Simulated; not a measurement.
**Nb3C: a trial structure relaxed**

Where does this trial cell of Nb3C go when cell and atoms are let free?

Method: DFT PBE, scalar-relativistic, plane waves, PAW.

## Step 1: Starting point

The structure is cubic, space group Fm-3m (No. 225). The conventional cell has a = 6.508 Å, b = 6.508 Å, c = 6.508 Å, α = 90.00°, β = 90.00°, γ = 90.00°. Around Nb (site symmetry m-3m) lie 8 Nb at 2.82 Å. Nb (site symmetry -43m) has 4 Nb at 2.82 Å and 4 C at 2.82 Å as nearest neighbours. C (site symmetry m-3m) has 8 Nb at 2.82 Å as nearest neighbours.

Structure file:

```
CELL_PARAMETERS angstrom
0.00000 3.25408 3.25408
3.25408 0.00000 3.25408
3.25408 3.25408 0.00000
ATOMIC_POSITIONS crystal
Nb 0.00000 0.00000 0.00000
Nb 0.25000 0.25000 0.25000
Nb 0.75000 0.75000 0.75000
C 0.50000 0.50000 0.50000
```

The cell is invented: random cell by space group and Wyckoff sites (Fm-3m, No. 225). The dimensions are guesses.

## Step 2: Probe: one point on a coarse mesh

The input, input.yaml:

```yaml
crystal:
  lattice:
    - [0.0, 3.25408352, 3.25408352]
    - [3.25408352, 0.0, 3.25408352]
    - [3.25408352, 3.25408352, 0.0]
  atoms:
    - { symbol: Nb, position: [0.0, 0.0, 0.0] }
    - { symbol: Nb, position: [0.25, 0.25, 0.25] }
    - { symbol: Nb, position: [0.75, 0.75, 0.75] }
    - { symbol: C, position: [0.5, 0.5, 0.5] }
basis:
  ecutwfc: 420
kpoints:
  mp_grid: { grid: [4, 4, 4] }
hamiltonian:
  xc: pbe
scf:
  occupations: { method: gaussian, width: 0.1 }
  lower_state_search: "off"
output:
  forces: true
  stress: true
  eigenvalues: true
```

The run is started by

```console
dft run input.yaml --threads 1 --pin off --max-ram 2560MiB --backend cpu --events-out ev --progress --plain --runs-dir out
```

The program printed, shortened:

```text
[...]
SCF converged after 6 iterations
Free energy (F): -13903.352479 eV
[...]
E sigma→0 (E₀):  -13903.345720 eV
Entropy (-TS):   -0.013517 eV (-3.379 meV/atom)
Fermi energy:    15.001561 eV
[...]
--- Forces (eV/Å), atoms counted from 1 ---
  atom   1  Nb    -0.00000000     0.00000000     0.00000000
  atom   2  Nb    -0.00000000    -0.00000000    -0.00000000
  atom   3  Nb    -0.00000000     0.00000000    -0.00000000
  atom   4  C      0.00000000    -0.00000000     0.00000000
[...]
--- Stress (GPa, compression-positive) ---
      -19.112706       0.000000      -0.000000
       -0.000000     -19.112706      -0.000000
       -0.000000      -0.000000     -19.112706
  P = ⅓ Tr σ = -19.1127 GPa (-191.127 kbar)
--- Band table (eV; the first three rows and the last of 8) ---
  k-point 0: bands = ["-40.0074", "-39.9011", "-39.2128", "-16.1229", "-16.1229", "-16.1229", "-16.0929", "-16.0929", "-16.0929", "-15.2176", "-15.2176", "-15.2176", "4.7533", "11.6691", "11.6691", "11.6691", "11.9249", "11.9249", "13.0766", "14.2865", "14.2865", "14.2865", "17.5653", [...]
[...]
```

It took 1.2 s on 1 thread of Arm Neoverse V1, shared host; peak memory 0.29 GiB.

From the probe: pressure -19.1 GPa, largest force 0.00 eV/Å, gap on this mesh none (metal). A guess like this is first relaxed loosely on the coarse mesh.

## Step 3: A loose first relaxation

Changes to input.yaml since step 2:

```diff
@@ -23 +23,6 @@
   eigenvalues: true
+relax:
+  adjacent_minimum: "off"
+  f_tol: 0.04
+  max_steps: 70
+  cell: { stress_tol: 0.4 }
```

The run is started by

```console
dft run input.yaml --threads 1 --pin off --max-ram 2560MiB --backend cpu --events-out ev --progress --plain --runs-dir out
```

The program printed:

```text
Warning: RAYON_NUM_THREADS=1 ignored (pool sized by the plan → 1); use --threads N
Engine: dft, aarch64-unknown-linux-gnu
Pseudopotentials: kind: paw
Pseudopotential: Nb, paw, valence charge 13, recommended cutoff 420 eV (normal), Nb.paw
Pseudopotential: C, paw, valence charge 4, recommended cutoff 420 eV (normal), C.paw
Functional definition: PBE
  parameter kappa = 0.804
  parameter beta = 0.06672455060314922
  exchange = pbe_x(kappa = kappa, mu = beta*pi^2/3)
  correlation = pbe_c(beta = beta)
Crystal: 4 atoms, lattice volume = 68.915 Å³
Basis set: ecut = 420 eV, 1363 PW (Γ), exchange–correlation on 64×64×64 points (8 copies of the dense FFT grid, shifted against one another)
Bands: 26, of which v1, the nominal top of the filled ones, is band 22 counted from 1 (21 counted from 0)
Symmetry: 48 space group operations
Space group: Fm-3m (ITA 225), of the structure as read, at distance tolerance 4.1e-5 Å
k-points: 8 of 64
Non-local potential: Nb, projectors of the file, l = 0: 3, l = 1: 2, l = 2: 2, l = 3: 1
Non-local potential: C, projectors of the file, l = 0: 2, l = 1: 2, l = 2: 1
PAW form: soft (Blöchl's): semilocal exchange-correlation on the pseudo side does not see the compensation charge
PAW one-centre angular grid: Nb, 590 points (default); XC on 64 Gauss nodes
PAW one-centre angular grid: C, 110 points (default); XC on 64 Gauss nodes
Initial density: superposition of atomic densities (neutral atoms: chi_scale 0, normalization atom), corrected by the library's trained network
Initial wavefunctions: pseudopotential atomic-orbital guess
Functional: x = pbe(κ = 0.804, μ = 0.2195149727645171), c = pbe(β = 0.06672455060314922)
SCF iter   1: F=—  HF=-13903.353564 eV  |F-HF|=—  |Δ(HF+E_count)|=         —  Δρ=6.23e-3  dr2=2.65e-2  ethr=1.77e-3  ⟨swp⟩=4.1  Hψ=830  notcnv=0
preconditioner: auto → Kerker (q_TF=auto, 2.522 Å⁻¹)  [metal: Δε(μ)=0.083 eV  Ē_g=4.086 eV  σ=0.100 eV  W_gap=0.44  n_scr=14 (ndim 8)  ℏωp=19.5 eV  f_vac=0.000  D(μ)=2.88/eV (n_scr^D=26)]
SCF iter   2: F=—  HF=-13903.351710 eV  |F-HF|=—  |Δ(HF+E_count)|=   1.85e-3  Δρ=3.13e-3  dr2=3.65e-3  ethr=6.16e-5  ⟨swp⟩=1.1  Hψ=276  notcnv=0
SCF iter   3: F=—  HF=-13903.352373 eV  |F-HF|=—  |Δ(HF+E_count)|=   6.63e-4  Δρ=8.45e-4  dr2=1.87e-4  ethr=8.49e-6  ⟨swp⟩=1.9  Hψ=250  notcnv=0
SCF iter   4: F=—  HF=-13903.352468 eV  |F-HF|=—  |Δ(HF+E_count)|=   9.51e-5  Δρ=1.61e-4  dr2=1.15e-5  ethr=4.34e-7  ⟨swp⟩=2.5  Hψ=283  notcnv=0
SCF iter   5: F=—  HF=-13903.352479 eV  |F-HF|=—  |Δ(HF+E_count)|=   1.03e-5  Δρ=3.35e-5  dr2=5.36e-7  ethr=2.67e-8  ⟨swp⟩=2.1  Hψ=275  notcnv=0
SCF iter   6: F=-13903.352479 eV  HF=-13903.352479 eV  |F-HF|=1.10e-8  |Δ(HF+E_count)|=   9.54e-8  Δρ=5.13e-6  dr2=2.17e-8  ethr=2.33e-10  ⟨swp⟩=5.2  Hψ=749  notcnv=0
SCF 1 converged in 6 iterations: F = -13903.352479 eV  dr2 = 2.17e-8
relax step   1: F+E_penalty+E_count = -13903.35247870 eV  Δ(F+E_penalty+E_count) = +0.000e0 eV  max|allowed force component| = 4.395e-17 eV/Å  Δτ_max = 0.0000 Å  P = -19.113 GPa  Ω = 68.915 Å³  (6 SCF iters, dr2 threshold 1.00e-7 eV, accepted)
Crystal: 4 atoms, lattice volume = 59.320 Å³
Basis set: ecut = 420 eV, 1211 PW (Γ), exchange–correlation on 64×64×64 points (8 copies of the dense FFT grid, shifted against one another)
Initial density: handed on by an earlier stage of this run
Initial wavefunctions: those handed on with the density
iter 1 solved again at ethr=9.96e-5 eV; its pass at ethr=3.10e-3 eV (dr2=4.28e-2 eV) is discarded
SCF iter   1: F=—  HF=-13904.048629 eV  |F-HF|=—  |Δ(HF+E_count)|=         —  Δρ=7.83e-3  dr2=4.30e-2  ethr=9.96e-5  ⟨swp⟩=1.0  Hψ=1135  notcnv=0
preconditioner: auto → none  [insulator: Δε(μ)=0.390 eV  Ē_g=4.723 eV  σ=0.100 eV  W_gap=0.71  n_scr=14 (ndim 8)  ℏωp=21.0 eV  f_vac=0.000  D(μ)=3.72/eV (n_scr^D=50)  ε∞_Penn≈20.8]
SCF iter   2: F=—  HF=-13904.046047 eV  |F-HF|=—  |Δ(HF+E_count)|=   2.58e-3  Δρ=3.11e-3  dr2=2.64e-3  ethr=9.96e-5  ⟨swp⟩=2.0  Hψ=267  notcnv=0
SCF iter   3: F=—  HF=-13904.046954 eV  |F-HF|=—  |Δ(HF+E_count)|=   9.07e-4  Δρ=1.57e-3  dr2=7.75e-4  ethr=6.15e-6  ⟨swp⟩=2.1  Hψ=284  notcnv=0
SCF iter   4: F=—  HF=-13904.047284 eV  |F-HF|=—  |Δ(HF+E_count)|=   3.30e-4  Δρ=2.35e-4  dr2=1.78e-5  ethr=1.80e-6  ⟨swp⟩=2.1  Hψ=268  notcnv=0
SCF iter   5: F=—  HF=-13904.047287 eV  |F-HF|=—  |Δ(HF+E_count)|=   2.50e-6  Δρ=3.53e-5  dr2=7.38e-7  ethr=4.15e-8  ⟨swp⟩=2.2  Hψ=276  notcnv=0
SCF iter   6: F=-13904.047287 eV  HF=-13904.047287 eV  |F-HF|=3.27e-9  |Δ(HF+E_count)|=   2.31e-8  Δρ=8.21e-6  dr2=2.28e-8  ethr=9.30e-10  ⟨swp⟩=5.1  Hψ=716  notcnv=0
SCF 2 converged in 6 iterations: F = -13904.047287 eV  dr2 = 2.28e-8
relax step   2: F+E_penalty+E_count = -13904.04728662 eV  Δ(F+E_penalty+E_count) = -6.948e-1 eV  max|allowed force component| = 1.989e-16 eV/Å  Δτ_max = 0.0000 Å  P = -0.554 GPa  Ω = 59.320 Å³  energy of the carried Pulay correction = +5.522e-3 eV  (6 SCF iters, dr2 threshold 4.00e-7 eV, accepted)
Crystal: 4 atoms, lattice volume = 59.075 Å³
Basis set: ecut = 420 eV, 1139 PW (Γ), exchange–correlation on 64×64×64 points (8 copies of the dense FFT grid, shifted against one another)
iter 1 solved again at ethr=1.38e-7 eV; its pass at ethr=3.10e-3 eV (dr2=5.93e-5 eV) is discarded
SCF iter   1: F=—  HF=-13904.047705 eV  |F-HF|=—  |Δ(HF+E_count)|=         —  Δρ=2.61e-4  dr2=5.41e-5  ethr=1.38e-7  ⟨swp⟩=2.0  Hψ=1085  notcnv=0
preconditioner: auto → none  [insulator: Δε(μ)=0.385 eV  Ē_g=4.749 eV  σ=0.100 eV  W_gap=0.71  n_scr=14 (ndim 8)  ℏωp=21.1 eV  f_vac=0.000  D(μ)=3.65/eV (n_scr^D=26)  ε∞_Penn≈20.7]
SCF iter   2: F=—  HF=-13904.047699 eV  |F-HF|=—  |Δ(HF+E_count)|=   5.99e-6  Δρ=1.05e-4  dr2=6.29e-6  ethr=1.26e-7  ⟨swp⟩=2.0  Hψ=277  notcnv=0
SCF iter   3: F=—  HF=-13904.047699 eV  |F-HF|=—  |Δ(HF+E_count)|=   1.25e-7  Δρ=5.03e-5  dr2=6.80e-7  ethr=1.46e-8  ⟨swp⟩=2.0  Hψ=270  notcnv=0
iter 4 did not close the SCF: its close was put off for the readings that it lacked (scf_convergence_deferred on its scf_iter line)
SCF iter   4: F=-13904.047699 eV  HF=-13904.047699 eV  |F-HF|=9.63e-9  |Δ(HF+E_count)|=   4.27e-7  Δρ=1.65e-5  dr2=8.31e-8  ethr=1.58e-9  ⟨swp⟩=2.1  Hψ=257  notcnv=0
iter 5 did not close the SCF: its close was put off for the readings that it lacked (scf_convergence_deferred on its scf_iter line)
SCF iter   5: F=-13904.047699 eV  HF=-13904.047699 eV  |F-HF|=8.82e-10  |Δ(HF+E_count)|=   3.61e-8  Δρ=2.65e-6  dr2=1.43e-9  ethr=1.93e-10  ⟨swp⟩=2.0  Hψ=264  notcnv=0
SCF iter   6: F=-13904.047699 eV  HF=-13904.047699 eV  |F-HF|=5.46e-12  |Δ(HF+E_count)|=   1.20e-9  Δρ=3.25e-7  dr2=3.94e-11  ethr=3.33e-12  ⟨swp⟩=1.0  Hψ=627  notcnv=0
SCF 3 converged in 6 iterations: F = -13904.047699 eV  dr2 = 3.94e-11
relax step   3: F+E_penalty+E_count = -13904.04769917 eV  Δ(F+E_penalty+E_count) = -4.125e-4 eV  max|allowed force component| = 1.156e-16 eV/Å  Δτ_max = 0.0000 Å  P = +0.216 GPa  Ω = 59.075 Å³  energy of the carried Pulay correction = +5.674e-3 eV  (6 SCF iters, dr2 threshold 4.00e-7 eV, accepted)
Basis set: ecut = 420 eV, 1139 PW (Γ), exchange–correlation on 60×60×60 points (8 copies of the dense FFT grid, shifted against one another)
Initial wavefunctions: pseudopotential atomic-orbital guess (no wavefunctions were taken with the density)
iter 1 solved again at ethr=2.12e-8 eV; its pass at ethr=3.10e-3 eV (dr2=9.12e-6 eV) is discarded
SCF iter   1: F=—  HF=-13904.044148 eV  |F-HF|=—  |Δ(HF+E_count)|=         —  Δρ=3.09e-4  dr2=8.96e-6  ethr=2.12e-8  ⟨swp⟩=3.0  Hψ=1460  notcnv=0
SCF iter   2: F=—  HF=-13904.044158 eV  |F-HF|=—  |Δ(HF+E_count)|=   1.06e-5  Δρ=1.50e-4  dr2=1.64e-6  ethr=2.08e-8  ⟨swp⟩=2.0  Hψ=263  notcnv=0
SCF iter   3: F=—  HF=-13904.044158 eV  |F-HF|=—  |Δ(HF+E_count)|=   9.17e-8  Δρ=3.82e-5  dr2=1.85e-7  ethr=3.82e-9  ⟨swp⟩=2.0  Hψ=269  notcnv=0
SCF iter   4: F=—  HF=-13904.044159 eV  |F-HF|=—  |Δ(HF+E_count)|=   3.11e-7  Δρ=4.10e-6  dr2=3.89e-9  ethr=4.30e-10  ⟨swp⟩=2.1  Hψ=294  notcnv=0
SCF iter   5: F=—  HF=-13904.044159 eV  |F-HF|=—  |Δ(HF+E_count)|=   3.24e-9  Δρ=1.81e-6  dr2=3.87e-9  ethr=9.04e-12  ⟨swp⟩=2.0  Hψ=301  notcnv=0
SCF iter   6: F=-13904.044159 eV  HF=-13904.044159 eV  |F-HF|=7.28e-12  |Δ(HF+E_count)|=  6.00e-10  Δρ=2.07e-7  dr2=9.48e-12  ethr=5.95e-12  ⟨swp⟩=2.1  Hψ=678  notcnv=0
SCF 4 converged in 6 iterations: F = -13904.044159 eV  dr2 = 9.48e-12
relax step   4: F+E_penalty+E_count = -13904.04415878 eV  Δ(F+E_penalty+E_count) = +3.540e-3 eV  max|allowed force component| = 1.295e-16 eV/Å  Δτ_max = 0.0000 Å  P = +0.150 GPa  Ω = 59.075 Å³  stress off target by 1.50e-1 GPa  SCF on the basis re-selected at this cell (its energy is not comparable with the rows above)  (6 SCF iters)
basis re-selected at this cell: Δ(F+E_penalty+E_count) = +3.540e-3 eV, ΔP = -0.066 GPa vs the last step (what re-selecting the basis moved, of the pressure what is left beyond the Pulay correction that the steps carried, after the strain that the cell walked since its last selection, with what the two solves' SCF thresholds leave and, on support functions, any second-order correction that the steps lacked; it is no measure of the basis error at this ecutwfc). The dense FFT grid was sized anew with the basis: this SCF ran on 30×30×30 points, the steps before it on 32×32×32, so part of this shift can come from that change (see relax.cell in the input reference). This SCF's stress stands 1.50e-1 GPa from its target on what of the cell is left free (relax.cell.stress_tol is 4.00e-1 GPa) and its largest allowed force component is 1.30e-16 eV/Å (relax.f_tol is 4.00e-2 eV/Å): within both
SCF converged after 6 iterations
Free energy (F): -13904.044159 eV
Harris-Foulkes:  -13904.044159 eV  (|F-HF|=7.28e-12)
Internal energy: -13904.025921 eV  (E = F + TS)
E sigma→0 (E₀):  -13904.035040 eV
Entropy (-TS):   -0.018238 eV (-4.559 meV/atom)
Fermi energy:    18.149890 eV
--- Per-component energies (eV) ---
  E_band       = -166.641969
  E_kinetic    = 1272.843171
  E_local      = -2186.434490  (includes V_loc(G=0)·N_el)
  E_nonlocal   = 390.536578
  E_hartree    = 692.335751
  E_xc         = -574.396180
  E_vxc        = -698.288353  (∫ρ·V_xc dr)
  E_paw        = -9319.879145  (= ΣΔE_a)
  E_vpaw       = -329.970407  (= ΣTr[D̂ρ^β])
  E_aug_tail   = 0.000026  (compensation charges beyond the density's cutoff)
  E_ewald      = -4179.031633
  E_smearing   = -0.018238  (= −TS)
  E_closure    = -0.000000  (closes the sum)
  Σ components = -13904.044159   (vs F -13904.044159, Δ=0.00e0)
--- Forces (eV/Å), atoms counted from 1 ---
  atom   1  Nb     0.00000000     0.00000000    -0.00000000
  atom   2  Nb    -0.00000000     0.00000000    -0.00000000
  atom   3  Nb    -0.00000000    -0.00000000     0.00000000
  atom   4  C      0.00000000     0.00000000    -0.00000000
  max |Σ_I F_I| component: 1.30e-16 eV/Å
--- Stress (GPa, compression-positive) ---
        0.149726       0.000000       0.000000
        0.000000       0.149726       0.000000
        0.000000       0.000000       0.149726
  P = ⅓ Tr σ = 0.1497 GPa (1.497 kbar)
--- Band table (eV; the first three rows and the last of 8) ---
  k-point 0: bands = ["-36.8225", "-36.5670", "-35.9275", "-13.0425", "-13.0425", "-13.0425", "-12.9939", "-12.9939", "-12.9939", "-11.8790", "-11.8790", "-11.8790", "7.0406", "13.9994", "13.9994", "13.9994", "14.1283", "14.1283", "16.8127", "17.2398", "17.2398", "17.2398", "21.1402", "21.1402", "21.1402", "21.3531"]
  k-point 1: bands = ["-36.7646", "-36.5869", "-35.9699", "-13.2471", "-13.2108", "-13.2108", "-12.8595", "-12.8595", "-12.7041", "-11.9695", "-11.8411", "-11.8411", "7.4355", "13.3842", "13.6044", "13.6044", "15.4877", "15.4877", "16.5074", "17.0034", "17.0034", "18.6015", "19.4462", "19.5761", "19.5761", "21.0307"]
  k-point 2: bands = ["-36.6725", "-36.6355", "-36.0179", "-13.2931", "-13.2931", "-13.1847", "-12.8126", "-12.8126", "-12.8011", "-11.9378", "-11.8015", "-11.8015", "7.8051", "13.2298", "13.7396", "13.7396", "16.0923", "16.0958", "16.0958", "17.5323", "17.5323", "18.5538", "18.5538", "19.0325", "19.8850", "19.8850"]
  k-point 7: bands = ["-36.6347", "-36.6347", "-36.0592", "-13.5998", "-13.2032", "-13.2032", "-13.0544", "-12.5448", "-12.5357", "-11.9063", "-11.9063", "-11.7567", "7.7821", "13.5974", "13.5974", "14.6063", "15.8761", "16.2602", "16.2602", "16.4656", "17.6947", "17.8034", "17.8034", "19.6237", "20.0122", "20.0122"]
--- Relaxed structure (3 steps of the walk, 3 accepted, 1 SCFs on fresh bases) ---
  F+E_penalty+E_count = -13904.04415878 eV   max|allowed force component| = 1.295e-16 eV/Å   (the final SCF, on the basis selected at the relaxed cell)
  cell:  # Å, volume = 59.0747 Å³
    - [-1.2738430082238975e-34, 3.091176473227961, 3.091176473227961]
    - [3.091176473227961, 3.885221175082888e-34, 3.091176473227961]
    - [3.091176473227961, 3.091176473227961, -3.630452573438108e-34]
  atoms:
    - { symbol: Nb, position: [1.2078863771377711e-33, -1.5478775306948642e-33, -8.56513859687502e-34] }
    - { symbol: Nb, position: [0.25, 0.25, 0.25] }
    - { symbol: Nb, position: [0.7500000000000001, 0.7500000000000001, 0.7500000000000001] }
    - { symbol: C, position: [0.5, 0.5, 0.5] }
```

It took 4.7 s on 1 thread of Arm Neoverse V1, shared host; peak memory 0.31 GiB.

The steps of the relaxation:

| step | energy from step 1 (eV/cell) | largest force component (eV/Å) | pressure (GPa) | volume (Å³) |
| --- | --- | --- | --- | --- |
| 1 | 0.0000 | 0.0000 | -19.11 | 68.92 |
| 2 | -0.6948 | 0.0000 | -0.55 | 59.32 |
| 3 | -0.6952 | 0.0000 | 0.22 | 59.07 |
| 4 | -0.6917 | 0.0000 | 0.15 | 59.07 |

Step 1 is the start. Step 4 repeats the geometry before it on a plane-wave basis chosen anew for that cell, so its energy need not be comparable with the rows above.

Lengths and angles in the start's conventional setting:

|  | before | after | change |
| --- | --- | --- | --- |
| a (Å) | 6.508 | 6.182 | -5.0 % |
| b (Å) | 6.508 | 6.182 | -5.0 % |
| c (Å) | 6.508 | 6.182 | -5.0 % |
| volume (Å³/atom) | 17.23 | 14.77 | -14.3 % |
| shortest distance (Å) | 2.818 | 2.677 | -5.0 % |
| space group (0.01 Å) | Fm-3m | Fm-3m | same |

Forces and stress were held to the start's 48 operations: a distortion of lower symmetry was not tested.

## Step 4: Another rough relaxation

The end of the coarse run is made exact in the group found at a tolerance of 0.06 Å and reduced to its primitive cell.

Changes to input.yaml since step 3:

```diff
@@ -2,5 +2,5 @@
   lattice:
-    - [0.0, 3.25408352, 3.25408352]
-    - [3.25408352, 0.0, 3.25408352]
-    - [3.25408352, 3.25408352, 0.0]
+    - [0.0, 3.0911764732, 3.0911764732]
+    - [3.0911764732, 0.0, 3.0911764732]
+    - [3.0911764732, 3.0911764732, 0.0]
   atoms:
@@ -13,3 +13,3 @@
 kpoints:
-  mp_grid: { grid: [4, 4, 4] }
+  mp_grid: { grid: [6, 6, 6] }
 hamiltonian:
```

The run is started by

```console
dft run input.yaml --threads 1 --pin off --max-ram 2560MiB --backend cpu --events-out ev --progress --plain --runs-dir out
```

The program printed, shortened:

```text
[...]
relax step   4: F+E_penalty+E_count = -13903.91578806 eV  Δ(F+E_penalty+E_count) = -4.724e-4 eV  max|allowed force component| = 1.989e-16 eV/Å  Δτ_max = 0.0000 Å  P = +0.026 GPa  Ω = 59.612 Å³  stress off target by 2.64e-2 GPa  SCF on the basis re-selected at this cell (its energy is not [...]
SCF converged after 7 iterations
Free energy (F): -13903.915788 eV
[...]
E sigma→0 (E₀):  -13903.902014 eV
Entropy (-TS):   -0.027548 eV (-6.887 meV/atom)
Fermi energy:    17.828034 eV
[...]
--- Forces (eV/Å), atoms counted from 1 ---
  atom   1  Nb    -0.00000000     0.00000000     0.00000000
  atom   2  Nb    -0.00000000    -0.00000000    -0.00000000
  atom   3  Nb     0.00000000     0.00000000     0.00000000
  atom   4  C      0.00000000    -0.00000000    -0.00000000
[...]
--- Stress (GPa, compression-positive) ---
        0.026397       0.000000      -0.000000
        0.000000       0.026397       0.000000
       -0.000000       0.000000       0.026397
  P = ⅓ Tr σ = 0.0264 GPa (0.264 kbar)
--- Band table (eV; the first three rows and the last of 16) ---
[... band rows left out ...]
[...]
--- Relaxed structure (3 steps of the walk, 3 accepted, 1 SCFs on fresh bases) ---
  F+E_penalty+E_count = -13903.91578806 eV   max|allowed force component| = 1.989e-16 eV/Å   (the final SCF, on the basis selected at the relaxed cell)
  cell:  # Å, volume = 59.6123 Å³
    - [1.2738430082238982e-35, 3.1005249281737366, 3.1005249281737366]
    - [3.1005249281737366, 0.0, 3.1005249281737366]
    - [3.1005249281737366, 3.1005249281737366, 6.369215041119487e-35]
  atoms:
    - { symbol: Nb, position: [-1.7780095812566328e-34, 2.388577675975097e-34, 8.896892840080457e-35] }
    - { symbol: Nb, position: [0.25, 0.25, 0.25] }
    - { symbol: Nb, position: [0.75, 0.75, 0.75] }
    - { symbol: C, position: [0.5, 0.5, 0.5] }
```

Run time: 6.2 s. Hardware: 1 thread of Arm Neoverse V1, shared host; peak memory 0.32 GiB.

## Step 5: Spin check on a coarse mesh

The input, input.yaml:

```yaml
crystal:
  lattice:
    - [0.0, 3.1005249282, 3.1005249282]
    - [3.1005249282, 0.0, 3.1005249282]
    - [3.1005249282, 3.1005249282, 0.0]
  atoms:
    - { symbol: Nb, position: [0.0, 0.0, 0.0], spin: 1.0 }
    - { symbol: Nb, position: [0.25, 0.25, 0.25], spin: 1.0 }
    - { symbol: Nb, position: [0.75, 0.75, 0.75], spin: 1.0 }
    - { symbol: C, position: [0.5, 0.5, 0.5] }
basis:
  ecutwfc: 420
kpoints:
  mp_grid: { grid: [6, 6, 6] }
hamiltonian:
  xc: pbe
scf:
  occupations: { method: gaussian, width: 0.1 }
  lower_state_search: "off"
output:
  forces: true
  stress: true
  eigenvalues: true
  populations: true
magnetization:
  spin_polarized: true
```

The run is started by

```console
dft run input.yaml --threads 1 --pin off --max-ram 2560MiB --backend cpu --events-out ev --progress --plain --runs-dir out
```

The program printed, shortened:

```text
[...]
SCF converged after 16 iterations
Magnetization: 0.0000 μB (21.5000 up, 21.5000 down)
Absolute magnetization: 0.0000 μB (∫|ρ↑−ρ↓|, with the PAW one-centre terms)
Spin contamination: 0.0000 ħ² per cell (⟨S²⟩ above its minimum at these occupations)
Per-site moments (μB) at R_I (Å): [(9.082543968124469e-7, 1.1076175080663506), (6.639728843812034e-6, 1.1076175080663506), (6.639728843835109e-6, 1.1076175080663506), (1.7161280351680362e-6, 1.1076175080663506)]
Free energy (F): -13903.915788 eV
[...]
E sigma→0 (E₀):  -13903.902014 eV
Entropy (-TS):   -0.027548 eV (-6.887 meV/atom)
Fermi energy:    17.828034 eV
[...]
--- Forces (eV/Å), atoms counted from 1 ---
  atom   1  Nb    -0.00000000     0.00000000     0.00000000
  atom   2  Nb     0.00000000     0.00000000    -0.00000000
  atom   3  Nb     0.00000000    -0.00000000     0.00000000
  atom   4  C      0.00000000    -0.00000000     0.00000000
[...]
--- Stress (GPa, compression-positive) ---
        0.026396       0.000000       0.000000
        0.000000       0.026396      -0.000000
       -0.000000      -0.000000       0.026396
  P = ⅓ Tr σ = 0.0264 GPa (0.264 kbar)
--- Band table (eV; the first three rows and the last of 32) ---
[...]
--- Löwdin populations: 4 sites ---
  site symbol       q [e]    m [muB]
     0     Nb     13.0507     0.0000
     1     Nb     12.6070     0.0000
     2     Nb     12.6070     0.0000
     3      C      4.5841     0.0000
  spilling = 0.003515 (of n_electrons = 43.000000)
```

It took 6.3 s on 1 thread of Arm Neoverse V1, shared host; peak memory 0.32 GiB.

Per atom:

```tsv
atom	Löwdin electrons
Nb1	13.05
Nb2	12.61
Nb3	12.61
C4	4.58
```

The Löwdin counts miss 0.15 of the 43 electrons, which the atomic orbitals do not span, so they are no charges.

The same cell is solved with trial moments on Nb. The largest site moment that stays is 0.00 μB and the cell's total 0.00 μB. The workflow keeps spin only above 0.25 μB on a site, so the next run goes without spin.

(Part 1 of 2 ends here.)
